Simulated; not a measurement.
# Ga started on a Si site and a P vacancy in chalcopyrite ZnSiP2, 31 atoms, charge +1

Aim: a base single point, then the same cell under other settings, to see what each one moves.

All numbers are computed with an electronic-structure code (PAW, plane waves).

1 further run of the same task is left out (it didn't finish).

## (1) The starting cell

31 atoms (8 Zn, 7 Si, 15 P, 1 Ga); a = 10.705 Å, b = 5.352 Å, c = 10.445 Å, α = 90.00°, β = 90.00°, γ = 90.00°. All atoms were shaken off their sites by about 0.04 Å along each axis. Defect site 1: (0.500, 0.500, 0.750). Defect site 2: (0.618, 0.250, 0.625). Starting moments add up to 1 μB.

Coordinates:

```
CELL_PARAMETERS angstrom
10.70463 -0.00005 -0.00001
-0.00003 5.35231 -0.00001
-0.00001 -0.00001 10.44518
ATOMIC_POSITIONS crystal
Zn 0.00586 0.00388 0.00266
Zn 0.49738 0.99866 0.99639
Zn 0.99320 0.51137 0.24236
Zn 0.49954 0.49301 0.24878
Zn 0.25078 0.00415 0.74821
Zn 0.75223 0.00438 0.74641
Zn 0.25216 0.49467 0.49267
Zn 0.75146 0.50274 0.49950
Si 0.00620 0.00568 0.49570
Si 0.49131 0.99386 0.50399
Si 0.24659 0.99465 0.24960
Si 0.74896 0.99691 0.25065
Si 0.24932 0.50141 0.00155
Si 0.75582 0.49423 0.99423
Si 0.00129 0.49189 0.73973
P 0.13379 0.24631 0.12095
P 0.63265 0.24663 0.12171
P 0.11382 0.24449 0.62020
P 0.37299 0.74283 0.11917
P 0.87083 0.75330 0.12534
P 0.37097 0.23291 0.38205
P 0.87297 0.24402 0.37123
P 0.12235 0.78354 0.37800
P 0.62211 0.77177 0.36760
P 0.12766 0.73866 0.87233
P 0.62196 0.74705 0.87189
P 0.37800 0.75339 0.62197
P 0.88651 0.76057 0.62731
P 0.37441 0.28189 0.87298
P 0.87174 0.26267 0.87196
Ga 0.50074 0.50599 0.75052
```

## (2) Single point with PBEsol

in.yaml reads:

```yaml
crystal:
  lattice:
    - [10.704629, -0.000052, -0.000014]
    - [-0.000026, 5.352314, -0.000007]
    - [-0.000013, -0.000013, 10.445182]
  atoms:
    - { symbol: Zn, position: [0.005863, 0.003883, 0.002658] }
    - { symbol: Zn, position: [0.497380, 0.998658, 0.996394] }
    - { symbol: Zn, position: [0.993200, 0.511367, 0.242358] }
    - { symbol: Zn, position: [0.499544, 0.493008, 0.248779] }
    - { symbol: Zn, position: [0.250778, 0.004151, 0.748209] }
    - { symbol: Zn, position: [0.752235, 0.004383, 0.746407], spin: 0.143 }
    - { symbol: Zn, position: [0.252156, 0.494668, 0.492668] }
    - { symbol: Zn, position: [0.751461, 0.502738, 0.499496], spin: 0.143 }
    - { symbol: Si, position: [0.006203, 0.005680, 0.495703] }
    - { symbol: Si, position: [0.491306, 0.993859, 0.503988], spin: 0.143 }
    - { symbol: Si, position: [0.246588, 0.994654, 0.249595] }
    - { symbol: Si, position: [0.748957, 0.996915, 0.250647] }
    - { symbol: Si, position: [0.249320, 0.501409, 0.001555] }
    - { symbol: Si, position: [0.755818, 0.494230, 0.994231] }
    - { symbol: Si, position: [0.001287, 0.491885, 0.739734] }
    - { symbol: P, position: [0.133787, 0.246307, 0.120948] }
    - { symbol: P, position: [0.632654, 0.246629, 0.121706] }
    - { symbol: P, position: [0.113818, 0.244488, 0.620199] }
    - { symbol: P, position: [0.372992, 0.742830, 0.119169] }
    - { symbol: P, position: [0.870827, 0.753302, 0.125343] }
    - { symbol: P, position: [0.370973, 0.232909, 0.382047] }
    - { symbol: P, position: [0.872975, 0.244015, 0.371229] }
    - { symbol: P, position: [0.122346, 0.783538, 0.377996] }
    - { symbol: P, position: [0.622111, 0.771769, 0.367598] }
    - { symbol: P, position: [0.127659, 0.738656, 0.872328] }
    - { symbol: P, position: [0.621965, 0.747054, 0.871885], spin: 0.143 }
    - { symbol: P, position: [0.377996, 0.753386, 0.621969], spin: 0.143 }
    - { symbol: P, position: [0.886512, 0.760574, 0.627308] }
    - { symbol: P, position: [0.374412, 0.281894, 0.872979], spin: 0.143 }
    - { symbol: P, position: [0.871735, 0.262669, 0.871965] }
    - { symbol: Ga, position: [0.500737, 0.505993, 0.750519], spin: 0.143 }
  symmetry: { detect: false }
kpoints:
  mp_grid: { grid: [1, 1, 1], shift: [0.25, 0.25, 0.25] }
hamiltonian:
  xc: pbesol
total_charge: 1
magnetization:
  spin_polarized: true
scf:
  occupations: { method: fermi_dirac, width: 0.01 }
output:
  forces: true
  eigenvalues: true
  populations: true
  charged_corrections: { epsilon: 11 }
  eigenstates: { kpoints: [[0.25, 0.25, 0.25]], e_range: [-6.0, 6.0], localisation: true }
```

On the command line:

```sh
dft run in.yaml --threads 2 --pin off --max-ram 30400MiB --runs-dir r --events-out ev --progress --plain
```

Log:

```text
Pseudopotentials: kind: paw
Functional definition: PBEsol
  exchange = pbesol_x
  correlation = pbesol_c
Crystal: 31 atoms, lattice volume = 598.452 Å³
Basis set: ecut = 420 eV, 11625 PW (Γ), exchange–correlation on 144×72×144 points (8 copies of the dense FFT grid, shifted against one another)
Bands: 138, of which v1, the nominal top of the filled ones, is band 106 counted from 1 (105 counted from 0)
Symmetry: 1 space group operations
k-points: 1
Non-local potential: Zn, projectors of the file, l = 0: 2, l = 1: 2, l = 2: 3, l = 3: 1
Non-local potential: Si, projectors of the file, l = 0: 2, l = 1: 2, l = 2: 2
Non-local potential: P, projectors of the file, l = 0: 2, l = 1: 2, l = 2: 2
Non-local potential: Ga, projectors of the file, l = 0: 2, l = 1: 2, l = 2: 3, l = 3: 1
PAW form: soft (Blöchl's): semilocal exchange-correlation on the pseudo side does not see the compensation charge
PAW frozen core: Zn, regenerated for the run's functional, and the local potential with it (the file was generated under x = pbe(κ = 0.804, μ = 0.2195149727645171), c = pbe(β = 0.06672455060314922))
PAW frozen core: Si, regenerated for the run's functional, and the local potential with it (the file was generated under x = pbe(κ = 0.804, μ = 0.2195149727645171), c = pbe(β = 0.06672455060314922))
PAW frozen core: P, regenerated for the run's functional, and the local potential with it (the file was generated under x = pbe(κ = 0.804, μ = 0.2195149727645171), c = pbe(β = 0.06672455060314922))
PAW frozen core: Ga, regenerated for the run's functional, and the local potential with it (the file was generated under x = pbe(κ = 0.804, μ = 0.2195149727645171), c = pbe(β = 0.06672455060314922))
PAW one-centre angular grid: Zn, 590 points (default); XC on 64 Gauss nodes
PAW one-centre angular grid: Si, 110 points (default); XC on 64 Gauss nodes
PAW one-centre angular grid: P, 110 points (default); XC on 64 Gauss nodes
PAW one-centre angular grid: Ga, 590 points (default); XC on 64 Gauss nodes
Initial density: superposition of atomic densities (chi_scale 0.1, normalization cell)
Starting moments: Σ|m| = 1.001 μB on 7 of 31 sites
Initial wavefunctions: pseudopotential atomic-orbital guess
Functional: x = pbesol(κ = 0.804, μ = 0.12345679012345678), c = pbesol(β = 0.046)
SCF iter   1: F=—  HF=-45459.256660 eV  |F-HF|=—  |Δ(HF+E_count)|=         —  Δρ=2.41e-2 (↑2.34e-2 ↓2.41e-2)  dr2=1.74e1  dr2_m=1.33e-1  M=0.913 μB ∫|m|=0.925 μB  β_m=0.30  ethr=3.10e-3  ⟨swp⟩=8.0  Hψ=1360  notcnv=0  defer=20
preconditioner: auto → Resta (q_TF=auto, 2.293 Å⁻¹)  ε∞=6.4  [insulator: Δε(μ)=0.062 eV  Ē_g=9.484 eV  σ=0.010 eV  W_gap=0.91  n_scr=118 (ndim 8)  ℏωp=22.0 eV  f_vac=0.000  D(μ)=8.29/eV (n_scr^D=38)  ε∞_Penn≈6.4]
spin=Collinear: Resta preconditioning applied to the charge; magnetization (m = ρ↑ − ρ↓) channel mixes plain (no charge-response kernel on spin).
SCF iter   2: F=—  HF=-45456.483623 eV  |F-HF|=—  |Δ(HF+E_count)|=    2.77e0  Δρ=1.72e-2 (↑1.64e-2 ↓1.72e-2)  dr2=7.89e0  dr2_m=7.00e-2  M=0.997 μB ∫|m|=1.009 μB  β_m=0.30  ethr=3.10e-3  ⟨swp⟩=3.0  Hψ=491  notcnv=0  defer=56
SCF iter   3: F=—  HF=-45454.369462 eV  |F-HF|=—  |Δ(HF+E_count)|=    2.11e0  Δρ=5.41e-3 (↑5.19e-3 ↓5.41e-3)  dr2=5.36e-1  dr2_m=3.35e-2  M=0.997 μB ∫|m|=1.012 μB  β_m=0.30  ethr=3.10e-3  ⟨swp⟩=4.5  Hψ=441  notcnv=0  defer=56
SCF iter   4: F=—  HF=-45454.297856 eV  |F-HF|=—  |Δ(HF+E_count)|=   7.16e-2  Δρ=3.14e-3 (↑3.14e-3 ↓2.99e-3)  dr2=1.80e-1  dr2_m=1.73e-2  M=0.999 μB ∫|m|=1.018 μB  β_m=0.30  ethr=2.54e-4  ⟨swp⟩=2.0  Hψ=394  notcnv=0  defer=56
SCF iter   5: F=—  HF=-45454.282870 eV  |F-HF|=—  |Δ(HF+E_count)|=   1.50e-2  Δρ=1.51e-3 (↑1.51e-3 ↓1.45e-3)  dr2=2.17e-2  dr2_m=9.19e-3  M=1.000 μB ∫|m|=1.023 μB  β_m=0.30  ethr=8.52e-5  ⟨swp⟩=4.0  Hψ=363  notcnv=0  defer=56
SCF iter   6: F=—  HF=-45454.289222 eV  |F-HF|=—  |Δ(HF+E_count)|=   6.35e-3  Δρ=1.08e-3 (↑1.08e-3 ↓1.08e-3)  dr2=7.10e-3  dr2_m=4.82e-3  M=1.000 μB ∫|m|=1.027 μB  β_m=0.30  ethr=1.03e-5  ⟨swp⟩=4.0  Hψ=351  notcnv=0  defer=56
SCF iter   7: F=—  HF=-45454.292110 eV  |F-HF|=—  |Δ(HF+E_count)|=   2.89e-3  Δρ=7.28e-4 (↑7.15e-4 ↓7.28e-4)  dr2=1.63e-3  dr2_m=2.59e-3  M=1.000 μB ∫|m|=1.031 μB  β_m=0.30  ethr=3.37e-6  ⟨swp⟩=3.0  Hψ=434  notcnv=0  defer=56
SCF iter   8: F=—  HF=-45454.293424 eV  |F-HF|=—  |Δ(HF+E_count)|=   1.31e-3  Δρ=5.31e-4 (↑5.31e-4 ↓4.87e-4)  dr2=4.18e-4  dr2_m=1.37e-3  M=1.000 μB ∫|m|=1.034 μB  β_m=0.30  ethr=7.71e-7  ⟨swp⟩=2.5  Hψ=432  notcnv=0  defer=56
SCF iter   9: F=—  HF=-45454.294084 eV  |F-HF|=—  |Δ(HF+E_count)|=   6.60e-4  Δρ=3.76e-4 (↑3.76e-4 ↓3.68e-4)  dr2=1.08e-4  dr2_m=7.48e-4  M=1.000 μB ∫|m|=1.037 μB  β_m=0.30  ethr=1.98e-7  ⟨swp⟩=2.5  Hψ=394  notcnv=0  defer=56
SCF iter  10: F=—  HF=-45454.294489 eV  |F-HF|=—  |Δ(HF+E_count)|=   4.05e-4  Δρ=2.74e-4 (↑2.73e-4 ↓2.74e-4)  dr2=1.88e-5  dr2_m=4.08e-4  M=1.000 μB ∫|m|=1.039 μB  β_m=0.30  ethr=5.14e-8  ⟨swp⟩=2.5  Hψ=424  notcnv=0  defer=56
SCF iter  11: F=—  HF=-45454.294921 eV  |F-HF|=—  |Δ(HF+E_count)|=   4.32e-4  Δρ=2.05e-4 (↑2.01e-4 ↓2.05e-4)  dr2=1.00e-5  dr2_m=2.25e-4  M=1.000 μB ∫|m|=1.040 μB  β_m=0.30  ethr=8.89e-9  ⟨swp⟩=3.0  Hψ=519  notcnv=0  defer=56
Mixer restart at iter 11: flushing history
spin-set hold released at iteration 11 (site moments contracting): the magnetisation degrees of freedom join the quasi-Newton model from the next iteration; the mixer history was flushed
SCF iter  12: F=—  HF=-45454.295073 eV  |F-HF|=—  |Δ(HF+E_count)|=   1.52e-4  Δρ=1.56e-4 (↑1.49e-4 ↓1.56e-4)  dr2=1.49e-5  dr2_m=1.26e-4  M=1.000 μB ∫|m|=1.042 μB  β_m=0.65  ethr=4.76e-9  ⟨swp⟩=3.0  Hψ=430  notcnv=0  defer=56
SCF iter  13: F=—  HF=-45454.295318 eV  |F-HF|=—  |Δ(HF+E_count)|=   2.46e-4  Δρ=2.34e-5 (↑1.63e-5 ↓2.34e-5)  dr2=6.84e-6  dr2_m=1.77e-6  M=1.000 μB ∫|m|=1.046 μB  β_m=0.82  ethr=4.76e-9  ⟨swp⟩=4.0  Hψ=666  notcnv=0  defer=56
SCF iter  14: F=—  HF=-45454.295320 eV  |F-HF|=—  |Δ(HF+E_count)|=   1.75e-6  Δρ=1.03e-5 (↑7.71e-6 ↓1.03e-5)  dr2=3.01e-6  dr2_m=1.58e-7  M=1.000 μB ∫|m|=1.047 μB  β_m=0.82  ethr=3.24e-9  ⟨swp⟩=2.5  Hψ=435  notcnv=0  defer=56
SCF iter  15: F=—  HF=-45454.295320 eV  |F-HF|=—  |Δ(HF+E_count)|=   2.38e-7  Δρ=6.58e-6 (↑6.38e-6 ↓6.58e-6)  dr2=7.34e-7  dr2_m=5.13e-9  M=1.000 μB ∫|m|=1.047 μB  β_m=0.68  ethr=1.43e-9  ⟨swp⟩=2.0  Hψ=431  notcnv=0  defer=56
SCF iter  16: F=—  HF=-45454.295320 eV  |F-HF|=—  |Δ(HF+E_count)|=   3.29e-7  Δρ=1.78e-6 (↑1.63e-6 ↓1.78e-6)  dr2=6.13e-8  dr2_m=5.50e-9  M=1.000 μB ∫|m|=1.047 μB  β_m=0.73  ethr=4.74e-11  ⟨swp⟩=14.0  Hψ=1855  notcnv=0
SCF iter  17: F=—  HF=-45454.295320 eV  |F-HF|=—  |Δ(HF+E_count)|=   1.10e-8  Δρ=1.11e-6 (↑9.23e-7 ↓1.11e-6)  dr2=1.67e-8  dr2_m=1.58e-9  M=1.000 μB ∫|m|=1.047 μB  β_m=0.68  ethr=2.91e-11  ⟨swp⟩=3.5  Hψ=723  notcnv=0
SCF iter  18: F=-45454.295320 eV  HF=-45454.295320 eV  |F-HF|=1.24e-10  |Δ(HF+E_count)|=  4.51e-10  Δρ=3.54e-7 (↑2.85e-7 ↓3.54e-7)  dr2=1.83e-9  dr2_m=1.99e-10  M=1.000 μB ∫|m|=1.047 μB  ethr=7.91e-12  ⟨swp⟩=3.0  Hψ=706  notcnv=0
SCF 1 converged in 18 iterations: F = -45454.295320 eV  dr2 = 1.83e-9
NSCF: frozen V_eff on 1 k-points
SCF converged after 18 iterations
Magnetization: 1.0000 μB (106.0000 up, 105.0000 down)
Absolute magnetization: 1.0521 μB (∫|ρ↑−ρ↓|, with the PAW one-centre terms)
Spin contamination: 0.0032 ħ² per cell (⟨S²⟩ above its minimum at these occupations)
Per-site moments (μB) at R_I (Å): [(0.006366898513544887, 0.9302162920768103), (0.00576049823958306, 0.9481645462761606), (0.00185571176894097, 0.9118673240482649), (0.00985460783804447, 0.9635125848985525), (0.008346549529427932, 0.9580952727505961), (0.00587163000848985, 0.9467198370966237), (0.008727681382450394, 0.9145664929980467), (0.008296330454495725, 0.9589702646577057), (0.00143714842611 [...]
Free energy (F): -45454.295320 eV
Harris-Foulkes:  -45454.295320 eV  (|F-HF|=1.24e-10)
Internal energy: -45454.295318 eV  (E = F + TS)
E sigma→0 (E₀):  -45454.295319 eV
Entropy (-TS):   -0.000002 eV (-0.000 meV/atom)
Fermi energy:    6.384141 eV
--- Per-component energies (eV) ---
  E_band       = 72.467823
  E_kinetic    = 2501.720798
  E_local      = -20246.085968  (includes V_loc(G=0)·N_el)
  E_nonlocal   = 6009.279979
  E_hartree    = 8594.883098
  E_xc         = -2452.826541
  E_vxc        = -1717.289355  (∫ρ·V_xc dr)
  E_paw        = -28053.155101  (= ΣΔE_a)
  E_vpaw       = -3664.918980  (= ΣTr[D̂ρ^β])
  E_aug_tail   = -0.002897  (compensation charges beyond the density's cutoff)
  E_ewald      = -11816.262870
  E_core_change = 8.154183  (= ΣΔE_core)
  E_smearing   = -0.000002  (= −TS)
  E_closure    = -0.000000  (closes the sum)
  E_deformation_potential = 12.703110  (in the stress; not in F)
  Σ components = -45454.295320   (vs F -45454.295320, Δ=0.00e0)
--- Forces (eV/Å), atoms counted from 1 ---
  atom   1  Zn    -0.52763521    -0.36862872    -0.55605450
  atom   2  Zn    -0.26156959     0.58492571    -0.02578301
  atom   3  Zn     0.94094043    -0.42589335     0.63057800
  atom   4  Zn    -0.20043794    -0.25528706     0.05037758
  atom   5  Zn     0.01947036     0.30760081     0.43158988
  atom   6  Zn    -0.01055817    -0.42255287     0.60526583
  atom   7  Zn    -0.86814089     0.63864395     0.43078038
  atom   8  Zn     0.28620181     0.58461555    -0.37557736
  atom   9  Si    -1.97156163     0.51723826     0.19393802
  atom  10  Si     0.85944919     0.08961281    -0.77017266
  atom  11  Si     0.93251753     0.23165711    -0.36908368
  atom  12  Si     0.44429958     0.62087782    -0.58318185
  atom  13  Si     0.03636311     0.25568337    -0.53737919
  atom  14  Si    -0.96550385     1.32600713     0.63902960
  atom  15  Si    -0.17141425     0.67519690     1.57565145
  atom  16  P     -0.15439375     0.55342180     0.73888520
  atom  17  P      0.11434186     0.03958307    -0.14643410
  atom  18  P      1.13444626     0.45119670     0.14165863
  atom  19  P     -0.64555445     0.34417823     0.94646011
  atom  20  P     -0.67496271     0.18193507    -0.82516431
  atom  21  P      0.61450699    -0.04740498    -1.18939859
  atom  22  P      0.07834508    -0.58682074     0.55603390
  atom  23  P      0.63244284    -2.02618801    -0.98894394
  atom  24  P     -0.61109630    -0.60714466     1.42050194
  atom  25  P     -0.47099139    -0.53821986    -0.19893458
  atom  26  P      1.44639083    -0.00001357     0.07827496
  atom  27  P      0.01408677    -0.53795862    -0.13343578
  atom  28  P     -0.44463160    -0.24730547    -0.80564669
  atom  29  P     -0.48549897    -1.76357137     0.34321318
  atom  30  P      0.96001226     0.01674394    -0.74882015
  atom  31  Ga    -0.04986868     0.40786236    -0.52823664
  max |Σ_I F_I| component: 8.69e-6 eV/Å
--- Charged-cell corrections in eV (Makov–Payne, q = +1.000 e, ε = 11.000) ---
  F (periodic)     = -45454.295320  (uncorrected; the corrections below are reported, never added to it)
  E_corr1          = +0.182303  (monopole, q²α_M/2εL)
  F Makov-Payne    = -45454.113017  (F + E_corr1; no measured alignment; for a localised charge, not one spread in a band: unchecked)
--- Band table (eV) ---
  k-point 0 ↑: bands = ["-8.0593", "-8.0373", "-7.9924", "-7.9114", "-7.8852", "-6.1453", "-5.7208", "-5.5963", "-5.2252", "-4.8456", "-4.7098", "-4.4439", "-4.1545", "-4.0216", "-3.9899", "-3.8803", "-3.7845", "-3.6484", "-3.5604", "-3.4405", "-1.4606", "-1.0488", "-0.9471", "-0.7319", "-0.6499", "-0.5919", "-0.5242", "-0.3973", "-0.3642", "-0.3172", "-0.3053", "-0.2834", "-0.2647", "-0.2494", "-0.2426", "-0.2261", "-0.2091", "-0.1900", "-0.1824", "-0.1695", "-0.1635", "-0.1391", "-0.1333", "-0.1029", "-0.0961", "-0.0899", "-0.0758", "-0.0522", "-0.0357", "-0.0246", "-0.0161", "0.0020", "0.0172", "0.0213", "0.0336", "0.0582", "0.0793", "0.0987", "0.1035", "0.1245", "0.1528", "0.2152", "0.2695", "0.4003", "0.5160", "0.7443", "0.9118", "1.1925", "1.3447", "1.6516", "1.7800", "1.8704", "2.0260", "2.3763", "2.4283", "2.5389", "2.6660", "2.7250", "2.8646", "3.0113", "3.2133", "3.3251", "3.4062", "3.6324", "3.7346", "3.7778", "3.9808", "4.1004", "4.2025", "4.2572", "4.4615", "4.5306", "4.7180", "4.8451", "4.9176", "5.0515", "5.2094", "5.2589", "5.3728", "5.4445", "5.6505", "5.8130", "5.9608", "6.1172", "6.1943", "6.2672", "7.5264", "8.2108", "8.4091", "8.6491", "8.8261", "8.9804", "9.0478", "9.2087", "9.2770", "9.4216", "9.4534", "9.6119", "9.6421", "9.7547", "9.8272", "10.0126", "10.1497", "10.2893", "10.3587", "10.4983", "10.6606", "10.8250", "10.9005", "10.9732", "11.0322", "11.1172", "11.2409", "11.4391", "11.4614", "11.5579", "11.6658", "11.7514"]
  k-point 0 ↓: bands = ["-8.0537", "-8.0311", "-7.9814", "-7.9059", "-7.8817", "-6.1279", "-5.6991", "-5.5747", "-5.1848", "-4.8194", "-4.6788", "-4.4153", "-4.1353", "-3.9980", "-3.9721", "-3.8501", "-3.7643", "-3.6292", "-3.5158", "-3.4193", "-1.4358", "-1.0182", "-0.9304", "-0.7088", "-0.6370", "-0.5712", "-0.5123", "-0.3915", "-0.3555", "-0.3091", "-0.2991", "-0.2767", "-0.2595", "-0.2388", "-0.2329", "-0.2181", "-0.2002", "-0.1789", "-0.1749", "-0.1621", "-0.1561", "-0.1309", "-0.1249", "-0.0954", "-0.0891", "-0.0813", "-0.0684", "-0.0445", "-0.0286", "-0.0167", "-0.0097", "0.0085", "0.0230", "0.0286", "0.0416", "0.0656", "0.0858", "0.1053", "0.1099", "0.1307", "0.1624", "0.2230", "0.2816", "0.4161", "0.5337", "0.7691", "0.9525", "1.2202", "1.3654", "1.6738", "1.8036", "1.9022", "2.0539", "2.4074", "2.4517", "2.5631", "2.6898", "2.7467", "2.8945", "3.0312", "3.2423", "3.3464", "3.4368", "3.6590", "3.7704", "3.8095", "4.0135", "4.1462", "4.2339", "4.2787", "4.4951", "4.5571", "4.7636", "4.8815", "4.9459", "5.0725", "5.2387", "5.2880", "5.4084", "5.4764", "5.6855", "5.8478", "6.0252", "6.1480", "6.2208", "6.5010", "7.7033", "8.2794", "8.4748", "8.6916", "8.8655", "9.0132", "9.0788", "9.2255", "9.2985", "9.4421", "9.4755", "9.6505", "9.6641", "9.7796", "9.8562", "10.0413", "10.1803", "10.3252", "10.3919", "10.5226", "10.6943", "10.8578", "10.9434", "11.0021", "11.0675", "11.1568", "11.2738", "11.4702", "11.5057", "11.5951", "11.6991", "11.7787"]
--- Löwdin populations: 31 sites ---
  site symbol       q [e]    m [muB]
     0     Zn     10.7409     0.0029
     1     Zn     10.7370     0.0037
     2     Zn     10.7475     0.0005
     3     Zn     10.7496     0.0055
     4     Zn     10.7441     0.0041
     5     Zn     10.7998     0.0096
     6     Zn     10.7427     0.0059
     7     Zn     10.8495     0.0163
     8     Si      3.6027     0.0047
     9     Si      3.7803     0.2795
    10     Si      3.6129     0.0211
    11     Si      3.6173    -0.0000
    12     Si      3.6055     0.0063
    13     Si      3.6171    -0.0007
    14     Si      3.6190     0.0038
    15      P      5.5768     0.0258
    16      P      5.5656     0.0398
    17      P      5.5466     0.0223
    18      P      5.5931     0.0124
    19      P      5.6139     0.0125
    20      P      5.5854     0.0232
    21      P      5.5967     0.0151
    22      P      5.5592     0.0041
    23      P      5.5395     0.0841
    24      P      5.6088     0.0233
    25      P      5.5540     0.0418
    26      P      5.4916     0.1091
    27      P      5.6118     0.0005
    28      P      5.5704     0.0162
    29      P      5.5707     0.0187
    30     Ga     13.1005     0.1083
  spilling = 0.013031 (of n_electrons = 211.000000)
```

Wall time 51 s (2 threads of AMD EPYC 7R13, shared host); peak memory 1.3 GiB.

Spacing of the frontier levels at the single k point (¼, ¼, ¼): 0.23 eV (6.267 to 6.501 eV).

Frontier states and how far they spread:

| level (eV) | spin | filling | atoms sharing it | main element | its share | largest atom |
| --- | --- | --- | --- | --- | --- | --- |
| -0.31 | up | 1.00 | 24.7 | P | 0.60 | – |
| -0.24 | down | 1.00 | 23.1 | P | 0.64 | – |
| -0.15 | up | 1.00 | 23.0 | P | 0.66 | – |
| -0.12 | down | 1.00 | 22.2 | P | 0.67 | P29 (0.12) |
| -0.07 | up | 1.00 | 22.2 | P | 0.67 | – |
| -0.05 | down | 1.00 | 21.9 | P | 0.69 | – |
| 0.00 | up | 1.00 | 19.9 | P | 0.53 | Si10 (0.12) |
| 0.23 | down | 0.00 | 14.5 | P | 0.43 | Si10 (0.18) |

Where the spin sits (Löwdin, μB): Si10 +0.28, P27 +0.11, Ga31 +0.11, P24 +0.08, P26 +0.04, P17 +0.04.

(Part 1 of 2 ends here.)
